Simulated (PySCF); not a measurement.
**Solver options tried on IrH3**

The same problem is solved with other solver options, one edit a run.

Computed with PySCF 2.14.0. Level: each script names its method and basis.

1 further run of the same task is left out (for a known fault of the program).

### 1 The system as given

IrH3: 4 atoms, charge 0, spin multiplicity 1.

Bond lengths: Ir1–H2 1.532 Å, Ir1–H3 1.532 Å, Ir1–H4 1.532 Å. Angles: H2–Ir1–H3 89.5°, H2–Ir1–H4 89.5°, H3–Ir1–H4 89.5°.

### 2 The base run

input.py

```python
from pyscf import gto, scf, mp

mol = gto.M(
    atom='Ir 0 0 -0.0138; H 1.2454 0 0.8784; H -0.6227 1.0785 0.8784; H -0.6227 -1.0785 0.8784',
    basis='def2-svp',
    ecp={'Ir': 'def2-svp'},
    charge=0,
    spin=0,
    symmetry=True,
    verbose=4,
)
mf = scf.RHF(mol)
mf.level_shift = 0.3
mf.kernel()
mp.MP2(mf).kernel()
mf.dip_moment()
print('orbital energies (hartree):', mf.mo_energy[..., max(0, mol.nelec[1]-3):mol.nelec[0]+3].round(4))
```

Command:

```
> OMP_NUM_THREADS=1 python input.py
```

Its log is not repeated here.

Base result: E(SCF) = -105.136083 Eh, E(MP2) − E(SCF) = -0.43250 Eh, μ = 3.21 D (of the SCF density).

### 3 Second-order solver on

Variant 1 changes second-order solver: off → on.

Edit input.py of step 2 so:

```diff
@@ -13,2 +13,3 @@
 mf.level_shift = 0.3
+mf = mf.newton()
 mf.kernel()
```

Command:

```
> OMP_NUM_THREADS=1 python input.py
```

The log of the run:

```text
PySCF version 2.14.0

[INPUT] verbose = 4
[INPUT] num. atoms = 4
[INPUT] num. electrons = 20
[INPUT] charge = 0
[INPUT] spin (= nelec alpha-beta = 2S) = 0
[INPUT] symmetry True subgroup None
[INPUT] Mole.unit = angstrom
[INPUT] Symbol           X                Y                Z      unit          X                Y                Z       unit  Magmom
[INPUT]  1 Ir     0.000000000000   0.000000000000  -0.013800000000 AA    0.000000000000   0.000000000000  -0.026078220519 Bohr   0.0
[INPUT]  2 H      1.245400000000   0.000000000000   0.878400000000 AA    2.353464915533   0.000000000000   1.659935427818 Bohr   0.0
[INPUT]  3 H     -0.622700000000   1.078500000000   0.878400000000 AA   -1.176732457767   2.038069625343   1.659935427818 Bohr   0.0
[INPUT]  4 H     -0.622700000000  -1.078500000000   0.878400000000 AA   -1.176732457767  -2.038069625343   1.659935427818 Bohr   0.0

nuclear repulsion = 18.3523785053645
point group symmetry = Cs
symmetry origin: [0.         0.         0.03714729]
symmetry axis x: [1. 0. 0.]
symmetry axis y: [ 0.00000000e+00 -1.16573418e-14  1.00000000e+00]
symmetry axis z: [ 0.00000000e+00 -1.00000000e+00 -1.18456568e-14]
num. orbitals of irrep A' = 31
num. orbitals of irrep A" = 16
number of shells = 21
number of NR pGTOs = 78
number of NR cGTOs = 47
basis = def2-svp
ecp = {'Ir': 'def2-svp'}
Freeze 0 electrons in irreps []
    20 free electrons in irreps A' A"

******** <class 'pyscf.soscf.newton_ah.SecondOrderSymAdaptedRHF'> ********
method = SecondOrderSymAdaptedRHF
initial guess = minao
damping factor = 0
level_shift factor = 0.3
DIIS = <class 'pyscf.scf.diis.CDIIS'>
diis_start_cycle = 1
diis_space = 8
diis_damp = 0
SCF conv_tol = 1e-09
SCF conv_tol_grad = None
SCF max_cycles = 50
direct_scf = True
direct_scf_tol = 1e-13
******** <class 'pyscf.scf.hf_symm.SymAdaptedRHF'> Newton solver flags ********
SCF tol = 1e-09
conv_tol_grad = None
max. SCF cycles = 50
direct_scf = True
direct_scf_tol = 1e-13
max_cycle_inner = 12
max_stepsize = 0.05
ah_start_tol = 1e+09
ah_level_shift = 0
ah_conv_tol = 1e-12
ah_lindep = 1e-14
ah_start_cycle = 1
ah_max_cycle = 40
ah_grad_trust_region = 2.5
kf_interval = 4
kf_trust_region = 5
canonicalization = True
Set conv_tol_grad to 3.16228e-05
Initial guess from minao.
HOMO (A') = -0.726526744299929  LUMO (A') = -0.36666327290921  gap/eV = 9.79238
Initial guess E= -104.793458181834  |g|= 1.14459
macro= 0  E= -105.129198070526  delta_E= -0.33574  |g|= 0.919185  3 KF 12 JK
macro= 1  E= -105.136082944027  delta_E= -0.00688487  |g|= 0.0024546  4 KF 13 JK
macro= 2  E= -105.136082962465  delta_E= -1.84375e-08  |g|= 2.26297e-05  2 KF 7 JK
macro= 3  E= -105.136082962464  delta_E= 1.19371e-12  |g|= 7.44335e-06  1 KF 2 JK
Canonicalize SCF orbitals
macro X = 4  E=-105.136082962464  |g|= 7.44335e-06  total 11 KF 39 JK
converged SCF energy = -105.136082962464

******** <class 'pyscf.mp.mp2.RMP2'> ********
nocc = 10, nmo = 47
E(RMP2) = -105.568584417914  E_corr = -0.432501455449859
E(SCS-RMP2) = -105.537715726652  E_corr = -0.401632764188238
E_corr(same-spin) = -0.135425748867223
E_corr(oppo-spin) = -0.297075706582636
Dipole moment(X, Y, Z, Debye): -0.00003,  0.00000, -3.20734
orbital energies (hartree): [-0.3945 -0.3945 -0.3939  0.0349  0.0536  0.0536]
```

It took 1.6 s on 1 thread of Arm Neoverse N1, shared host.

This run: E(SCF) = -105.136083 Eh (no change), 4 macro-iterations, E(MP2) − E(SCF) = -0.43250 Eh, μ = 3.21 D (of the SCF density).

### 4 Level shift -0.2 hartree

Variant 2 changes level shift: 0.3 hartree → -0.2 hartree.

Edit input.py of step 2 so:

```diff
@@ -12,3 +12,3 @@
 mf = scf.RHF(mol)
-mf.level_shift = 0.3
+mf.level_shift = -0.2
 mf.kernel()
```

Command:

```
> OMP_NUM_THREADS=1 python input.py
```

The log of the run:

```text
[... 29 set-up lines left out, the same as in an earlier log ...]
******** <class 'pyscf.scf.hf_symm.SymAdaptedRHF'> ********
method = SymAdaptedRHF
[... 2 set-up lines left out, the same as in an earlier log ...]
level_shift factor = -0.2
[... 11 set-up lines left out, the same as in an earlier log ...]
Set gradient conv threshold to 3.16228e-05
[... 1 set-up line left out, the same as in an earlier log ...]
init E= -92.6713412248741
HOMO (A') = -0.814181727364359  LUMO (A') = -0.510235245836194  gap/eV = 8.27081
cycle= 1 E= -104.768579710545  delta_E= -12.1  |g|= 1.17  |ddm|= 8.05
HOMO (A") = -0.088328392598771  LUMO (A') = -0.0847700181182054  gap/eV = 0.09683
cycle= 2 E= -103.064286320394  delta_E=  1.7  |g|= 2.66  |ddm|= 4.19
HOMO (A') = -0.427690380880478  LUMO (A') = -0.155573976366073  gap/eV = 7.40466
cycle= 3 E= -104.983931888485  delta_E= -1.92  |g|= 0.608  |ddm|= 4.24
HOMO (A') = -0.331903097846732  LUMO (A') = -0.17232325139945  gap/eV = 4.34239
cycle= 4 E= -105.109350180187  delta_E= -0.125  |g|= 0.306  |ddm|= 1.33
HOMO (A') = -0.3681651865599  LUMO (A') = -0.163601621143283  gap/eV = 5.56646
cycle= 5 E= -105.123055183113  delta_E= -0.0137  |g|= 0.134  |ddm|= 0.725
HOMO (A') = -0.383003166329468  LUMO (A') = -0.161335750483057  gap/eV = 6.03188
cycle= 6 E= -105.133344307137  delta_E= -0.0103  |g|= 0.0716  |ddm|= 0.528
HOMO (A") = -0.392381618107934  LUMO (A') = -0.16407711048447  gap/eV = 6.21248
cycle= 7 E= -105.135364829168  delta_E= -0.00202  |g|= 0.0289  |ddm|= 0.277
HOMO (A') = -0.39445267354804  LUMO (A') = -0.164954302294183  gap/eV = 6.24497
cycle= 8 E= -105.135707023738  delta_E= -0.000342  |g|= 0.019  |ddm|= 0.172
HOMO (A') = -0.394107310917399  LUMO (A') = -0.165056508386304  gap/eV = 6.23279
cycle= 9 E= -105.135889488936  delta_E= -0.000182  |g|= 0.0127  |ddm|= 0.128
HOMO (A') = -0.394007399129113  LUMO (A') = -0.165134136698892  gap/eV = 6.22796
cycle= 10 E= -105.135958183552  delta_E= -6.87e-05  |g|= 0.00961  |ddm|= 0.0995
HOMO (A') = -0.393938276494799  LUMO (A') = -0.165130567233721  gap/eV = 6.22617
cycle= 11 E= -105.135998163448  delta_E= -4e-05  |g|= 0.00765  |ddm|= 0.0823
HOMO (A') = -0.39390540561645  LUMO (A') = -0.165129577080851  gap/eV = 6.22531
cycle= 12 E= -105.136023068721  delta_E= -2.49e-05  |g|= 0.00624  |ddm|= 0.0695
HOMO (A') = -0.393907761211989  LUMO (A') = -0.165124540690165  gap/eV = 6.22551
cycle= 13 E= -105.136039454909  delta_E= -1.64e-05  |g|= 0.00522  |ddm|= 0.0595
HOMO (A') = -0.393902334834277  LUMO (A') = -0.165123840890161  gap/eV = 6.22538
cycle= 14 E= -105.136051066135  delta_E= -1.16e-05  |g|= 0.00442  |ddm|= 0.0513
HOMO (A') = -0.393899895650944  LUMO (A') = -0.165127093075524  gap/eV = 6.22523
cycle= 15 E= -105.136059430828  delta_E= -8.36e-06  |g|= 0.00376  |ddm|= 0.0443
HOMO (A') = -0.393895994573423  LUMO (A') = -0.165131503740472  gap/eV = 6.22500
cycle= 16 E= -105.136065493206  delta_E= -6.06e-06  |g|= 0.00322  |ddm|= 0.0383
HOMO (A') = -0.39389473684836  LUMO (A') = -0.16513314677565  gap/eV = 6.22492
cycle= 17 E= -105.13606996595  delta_E= -4.47e-06  |g|= 0.00277  |ddm|= 0.0332
HOMO (A') = -0.393893844740215  LUMO (A') = -0.165133658328824  gap/eV = 6.22488
cycle= 18 E= -105.136073228091  delta_E= -3.26e-06  |g|= 0.00238  |ddm|= 0.0287
HOMO (A') = -0.393893490834412  LUMO (A') = -0.165134837329117  gap/eV = 6.22484
cycle= 19 E= -105.136075666647  delta_E= -2.44e-06  |g|= 0.00206  |ddm|= 0.025
HOMO (A') = -0.393892110834161  LUMO (A') = -0.165136539786373  gap/eV = 6.22476
cycle= 20 E= -105.136077461243  delta_E= -1.79e-06  |g|= 0.00178  |ddm|= 0.0217
HOMO (A') = -0.393892907833036  LUMO (A') = -0.165135644818529  gap/eV = 6.22480
cycle= 21 E= -105.136078814247  delta_E= -1.35e-06  |g|= 0.00154  |ddm|= 0.0189
HOMO (A') = -0.393892120173331  LUMO (A') = -0.165136615526416  gap/eV = 6.22475
cycle= 22 E= -105.136079828159  delta_E= -1.01e-06  |g|= 0.00134  |ddm|= 0.0164
HOMO (A') = -0.393891247302908  LUMO (A') = -0.165137503191612  gap/eV = 6.22471
cycle= 23 E= -105.136080593636  delta_E= -7.65e-07  |g|= 0.00116  |ddm|= 0.0143
HOMO (A') = -0.393890800847811  LUMO (A') = -0.16513781640718  gap/eV = 6.22469
cycle= 24 E= -105.136081166121  delta_E= -5.72e-07  |g|= 0.00101  |ddm|= 0.0125
HOMO (A') = -0.393890583372398  LUMO (A') = -0.165138010043523  gap/eV = 6.22467
cycle= 25 E= -105.136081601104  delta_E= -4.35e-07  |g|= 0.000877  |ddm|= 0.0109
HOMO (A') = -0.393890584221959  LUMO (A') = -0.165137940507488  gap/eV = 6.22468
cycle= 26 E= -105.136081929222  delta_E= -3.28e-07  |g|= 0.000762  |ddm|= 0.00948
HOMO (A') = -0.393890250752097  LUMO (A') = -0.165138249053138  gap/eV = 6.22466
cycle= 27 E= -105.136082177579  delta_E= -2.48e-07  |g|= 0.000664  |ddm|= 0.00827
HOMO (A') = -0.393890093227208  LUMO (A') = -0.165138406058092  gap/eV = 6.22465
cycle= 28 E= -105.136082365793  delta_E= -1.88e-07  |g|= 0.000578  |ddm|= 0.00722
HOMO (A') = -0.393889943464834  LUMO (A') = -0.165138557715291  gap/eV = 6.22464
cycle= 29 E= -105.136082508525  delta_E= -1.43e-07  |g|= 0.000504  |ddm|= 0.0063
HOMO (A') = -0.393889937649547  LUMO (A') = -0.165138634379469  gap/eV = 6.22464
cycle= 30 E= -105.136082617014  delta_E= -1.08e-07  |g|= 0.000439  |ddm|= 0.0055
HOMO (A') = -0.393889800570904  LUMO (A') = -0.165138781901298  gap/eV = 6.22463
cycle= 31 E= -105.136082699324  delta_E= -8.23e-08  |g|= 0.000383  |ddm|= 0.00481
HOMO (A') = -0.393889677573479  LUMO (A') = -0.165138891565702  gap/eV = 6.22463
cycle= 32 E= -105.136082761959  delta_E= -6.26e-08  |g|= 0.000334  |ddm|= 0.0042
HOMO (A') = -0.393889613384969  LUMO (A') = -0.165138956022453  gap/eV = 6.22462
cycle= 33 E= -105.136082809661  delta_E= -4.77e-08  |g|= 0.000291  |ddm|= 0.00367
HOMO (A') = -0.393889578988508  LUMO (A') = -0.165139006501693  gap/eV = 6.22462
cycle= 34 E= -105.136082845929  delta_E= -3.63e-08  |g|= 0.000254  |ddm|= 0.0032
HOMO (A') = -0.39388960064254  LUMO (A') = -0.165138996481311  gap/eV = 6.22462
cycle= 35 E= -105.136082873587  delta_E= -2.77e-08  |g|= 0.000222  |ddm|= 0.0028
HOMO (A') = -0.3938895591429  LUMO (A') = -0.165139031878572  gap/eV = 6.22462
cycle= 36 E= -105.136082894652  delta_E= -2.11e-08  |g|= 0.000193  |ddm|= 0.00245
HOMO (A') = -0.393889535570775  LUMO (A') = -0.165139052364499  gap/eV = 6.22462
cycle= 37 E= -105.13608291074  delta_E= -1.61e-08  |g|= 0.000169  |ddm|= 0.00214
HOMO (A') = -0.39388952693701  LUMO (A') = -0.16513906264701  gap/eV = 6.22462
cycle= 38 E= -105.136082922977  delta_E= -1.22e-08  |g|= 0.000147  |ddm|= 0.00187
HOMO (A') = -0.393889520667015  LUMO (A') = -0.165139069813732  gap/eV = 6.22462
cycle= 39 E= -105.136082932336  delta_E= -9.36e-09  |g|= 0.000129  |ddm|= 0.00163
HOMO (A') = -0.39388951295202  LUMO (A') = -0.165139077066362  gap/eV = 6.22462
cycle= 40 E= -105.136082939458  delta_E= -7.12e-09  |g|= 0.000112  |ddm|= 0.00143
HOMO (A') = -0.393889512236943  LUMO (A') = -0.165139077870151  gap/eV = 6.22462
cycle= 41 E= -105.136082944906  delta_E= -5.45e-09  |g|= 9.82e-05  |ddm|= 0.00125
HOMO (A') = -0.393889496631799  LUMO (A') = -0.165139089062453  gap/eV = 6.22462
cycle= 42 E= -105.136082949058  delta_E= -4.15e-09  |g|= 8.58e-05  |ddm|= 0.00109
HOMO (A') = -0.393889494276629  LUMO (A') = -0.165139091764667  gap/eV = 6.22462
cycle= 43 E= -105.136082952233  delta_E= -3.17e-09  |g|= 7.49e-05  |ddm|= 0.000954
HOMO (A') = -0.393889486735914  LUMO (A') = -0.165139070767276  gap/eV = 6.22462
cycle= 44 E= -105.136082954654  delta_E= -2.42e-09  |g|= 6.55e-05  |ddm|= 0.000834
HOMO (A') = -0.393889513869084  LUMO (A') = -0.165139071819995  gap/eV = 6.22462
cycle= 45 E= -105.136082956499  delta_E= -1.85e-09  |g|= 5.72e-05  |ddm|= 0.000729
HOMO (A') = -0.393889514753048  LUMO (A') = -0.165139071049944  gap/eV = 6.22462
cycle= 46 E= -105.136082957916  delta_E= -1.42e-09  |g|= 5e-05  |ddm|= 0.000637
HOMO (A') = -0.393889517563603  LUMO (A') = -0.165139068736136  gap/eV = 6.22462
cycle= 47 E= -105.136082958994  delta_E= -1.08e-09  |g|= 4.37e-05  |ddm|= 0.000557
HOMO (A') = -0.39388951708245  LUMO (A') = -0.165139069484103  gap/eV = 6.22462
cycle= 48 E= -105.136082959818  delta_E= -8.24e-10  |g|= 3.82e-05  |ddm|= 0.000487
HOMO (A') = -0.393889517106908  LUMO (A') = -0.165139069223907  gap/eV = 6.22462
cycle= 49 E= -105.136082960444  delta_E= -6.26e-10  |g|= 3.34e-05  |ddm|= 0.000426
HOMO (A') = -0.393889517462986  LUMO (A') = -0.165139069371454  gap/eV = 6.22462
cycle= 50 E= -105.136082960925  delta_E= -4.81e-10  |g|= 2.92e-05  |ddm|= 0.000372
HOMO (A') = -0.393889125200356  LUMO (A') = 0.0348591015020814  gap/eV = 11.66683
Extra cycle  E= -105.136082962042  delta_E= -1.12e-09  |g|= 1.69e-05  |ddm|= 9.31e-05
converged SCF energy = -105.136082962042

******** <class 'pyscf.mp.mp2.RMP2'> ********
nocc = 10, nmo = 47
E(RMP2) = -105.568585304763  E_corr = -0.432502342721175
E(SCS-RMP2) = -105.537716441329  E_corr = -0.401633479286897
E_corr(same-spin) = -0.135426152282899
E_corr(oppo-spin) = -0.297076190438276
Dipole moment(X, Y, Z, Debye): -0.00006,  0.00000, -3.20744
orbital energies (hartree): [-0.3945 -0.3944 -0.3939  0.0349  0.0536  0.0536]
```

It took 2.1 s on 1 thread of Arm Neoverse N1, shared host.

This run: E(SCF) = -105.136083 Eh (no change), 50 cycles, E(MP2) − E(SCF) = -0.43250 Eh, μ = 3.21 D (of the SCF density).

### 5 Comparison

| run | E(SCF) (hartree) | from base (eV) | cycles | gap (eV) | SCF dipole (D) | after the SCF |
| --- | --- | --- | --- | --- | --- | --- |
| base | -105.136083 | 0 | 16 | 11.67 | 3.21 | MP2 correlation -11.769 eV |
| second-order solver on | -105.136083 | 0.0000 | 4 macro | 11.67 | 3.21 | MP2 correlation -11.769 eV |
| level shift -0.2 hartree | -105.136083 | 0.0000 | 50 | 11.67 | 3.21 | MP2 correlation -11.769 eV |

Wall time on 1 thread of Arm Neoverse N1, shared host, start-up included: base 1.6 s; second-order solver on 1.6 s; level shift -0.2 hartree 2.1 s.

Distance from each run's final energy (log10 hartree) by cycle:

| run | cycle 1 | cycle 2 | cycle 3 | cycle 5 | cycle 8 | cycle 12 |
| --- | --- | --- | --- | --- | --- | --- |
| base | -0.5 | -1.0 | -1.7 | -2.7 | -4.5 | -7.3 |
| second-order solver on | -2.2 | -7.7 | < -11 | done | done | done |
| level shift -0.2 hartree | -0.4 | 0.3 | -0.8 | -1.9 | -3.4 | -4.2 |

The SCF energy stays the same, to the digits that matter, with second-order solver on or level shift -0.2 hartree. The base needs 16 cycles and the run with level shift -0.2 hartree needs 50.
